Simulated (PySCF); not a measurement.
# One shape, several levels: CH3BClFS (SMILES CSB(F)Cl)

We compute a comparison of 6 runs (HF/STO-3G, HF/3-21G, HF/6-31G, HF/6-31G*, HF/6-31G**, HF/6-311G**) of CH3BClFS. Input form: a Python script.

The results are computed with PySCF 2.14.0.

**1. The system as given**

CH3BClFS has 8 atoms, charge 0, and is taken as a singlet. SMILES: `CSB(F)Cl`. The shape is that of a PBE0-D4/def2-TZVP optimisation. This is one conformer, not always the lowest.

Bond lengths: C1–S2 1.811 Å, S2–B3 1.783 Å, B3–F4 1.322 Å, B3–Cl5 1.752 Å, C1–H6 1.089 Å, C1–H7 1.088 Å, C1–H8 1.088 Å. Angles: C1–S2–B3 101.5°, S2–B3–F4 122.0°, S2–B3–Cl5 119.4°, F4–B3–Cl5 118.6°, S2–C1–H6 106.6°, S2–C1–H7 110.7°, S2–C1–H8 110.7°, H6–C1–H7 109.4°, H6–C1–H8 109.4°, H7–C1–H8 110.0°.

**2. The energy at HF/STO-3G (run 1)**

Contents of mol.xyz:

```xyz
8
CH3BClFS
C      0.113400     0.911000     0.897400
S     -1.115300     0.193300    -0.223500
B     -0.151700    -1.054600    -1.055700
F      1.126700    -1.251200    -0.780800
Cl    -0.911800    -2.055800    -2.276100
H     -0.396600     1.693700     1.457300
H      0.489500     0.159600     1.588700
H      0.937800     1.347000     0.336900
```

Contents of input.py:

```python
from pyscf import gto, scf

mol = gto.M(
    atom='mol.xyz',
    verbose=3,
    spin=0,
    max_memory=1860,
    charge=0,
    basis='sto-3g',
)

mf = scf.RHF(mol)
mf.conv_tol = 1e-10
mf.kernel()
if not mf.converged:
    mf = mf.newton().run(mf.mo_coeff, mf.mo_occ)

e_tot = mf.e_tot
print('E(%s) = %.9f' % ('HF', e_tot))
```

The run is started by

```bash
OMP_NUM_THREADS=1 python input.py
```

The program printed:

```text
converged SCF energy = -1009.46562678056
E(HF) = -1009.465626781
```

Wall time 0.66 s (1 thread of Arm Neoverse V2, shared host); peak memory 0.1 GiB.

**3. The energy at HF/3-21G (run 2)**

Contents of calc.py:

```python
from pyscf import gto

system = gto.M(
    atom='''
C        0.113400       0.911000       0.897400
S       -1.115300       0.193300      -0.223500
B       -0.151700      -1.054600      -1.055700
F        1.126700      -1.251200      -0.780800
Cl      -0.911800      -2.055800      -2.276100
H       -0.396600       1.693700       1.457300
H        0.489500       0.159600       1.588700
H        0.937800       1.347000       0.336900
''',
    verbose=3,
    max_memory=1860,
    basis='3-21g',
    charge=0,
)

mf = system.RHF()
mf.conv_tol = 1e-10
mf.kernel()
if not mf.converged:
    mf = mf.newton().run(mf.mo_coeff, mf.mo_occ)

e_final = mf.e_tot
print('E = %.10f Eh' % e_final)
```

The run is started by

```bash
OMP_NUM_THREADS=1 python calc.py
```

The program printed:

```text
converged SCF energy = -1015.82847245013
E = -1015.8284724501 Eh
```

Wall time 0.85 s (1 thread of Arm Neoverse V2, shared host); peak memory 0.13 GiB.

Runs 3 to 4 aren't shown in full; the table further down has their settings and results.

**4. The energy at HF/6-31G(d,p) (spherical functions) (run 5)**

Contents of run.py:

```python
# CSB(F)Cl
from pyscf import gto

molecule = gto.M(
    atom='''
C      0.113400     0.911000     0.897400
S     -1.115300     0.193300    -0.223500
B     -0.151700    -1.054600    -1.055700
F      1.126700    -1.251200    -0.780800
Cl    -0.911800    -2.055800    -2.276100
H     -0.396600     1.693700     1.457300
H      0.489500     0.159600     1.588700
H      0.937800     1.347000     0.336900
''',
    max_memory=1860,
    basis='6-31g**',
    verbose=3,
)

calc0 = molecule.RHF()
calc0.conv_tol = 1e-10
calc0.kernel()
if not calc0.converged:
    calc0 = calc0.newton().run(calc0.mo_coeff, calc0.mo_occ)

etot = calc0.e_tot
print('Final energy', etot)
```

The run is started by

```bash
OMP_NUM_THREADS=1 python run.py
```

The program printed:

```text
converged SCF energy = -1020.86414613076
Final energy -1020.8641461307619
```

Run time: 2.1 s. Hardware: 1 thread of Arm Neoverse V2, shared host; peak memory 0.19 GiB.

**5. A single-point energy at HF/6-311G(d,p) (run 6)**

Contents of calc.py:

```python
from pyscf import gto

molecule = gto.M(
    atom='''
C    0.113400   0.911000   0.897400
S   -1.115300   0.193300  -0.223500
B   -0.151700  -1.054600  -1.055700
F    1.126700  -1.251200  -0.780800
Cl  -0.911800  -2.055800  -2.276100
H   -0.396600   1.693700   1.457300
H    0.489500   0.159600   1.588700
H    0.937800   1.347000   0.336900
''',
    max_memory=1860,
    spin=0,
    verbose=3,
    basis='6-311g**',
)

mf = molecule.RHF()
mf.conv_tol = 1e-10
mf.kernel()
if not mf.converged:
    mf = mf.newton().run(mf.mo_coeff, mf.mo_occ)

e_tot = mf.e_tot
print('Final energy', e_tot)
```

The run is started by

```bash
OMP_NUM_THREADS=1 python calc.py
```

The program printed:

```text
converged SCF energy = -1020.95443518646
Final energy -1020.954435186458
```

It took 3.6 s on 1 thread of Arm Neoverse V2, shared host; peak memory 0.34 GiB.

**6. All runs side by side**

```csv
run,level,energy (Eh),dipole moment (D),HOMO energy (eV),LUMO energy (eV),wall time
1,HF/STO-3G,-1009.465627,2.80,-8.06,7.17,0.66 s
2,HF/3-21G,-1015.828472,2.93,-10.82,3.21,0.85 s
3,HF/6-31G,-1020.741248,2.77,-10.79,3.14,1.1 s
4,HF/6-31G* (spherical functions),-1020.859041,2.37,-10.50,3.57,1.7 s
5,HF/6-31G** (spherical functions),-1020.864146,2.38,-10.49,3.58,2.1 s
6,HF/6-311G**,-1020.954435,2.41,-10.56,3.29,3.6 s
```

**7. Results**

```
            quantity           value
 run 6: total energy  -1020.95444 Eh
run 6: dipole moment          2.41 D
  run 6: HOMO energy       -10.56 eV
  run 6: LUMO energy         3.29 eV
run 6: HOMO–LUMO gap        13.85 eV
```

The dipole moment (its size) runs from 2.37 D (HF/6-31G*) to 2.93 D (HF/3-21G). The HOMO–LUMO gap runs from 13.85 eV (HF/6-311G**) to 15.24 eV (HF/STO-3G). In run 1 the basis is minimal, so the values are rough. All runs together took 10 s, the longest 3.6 s.
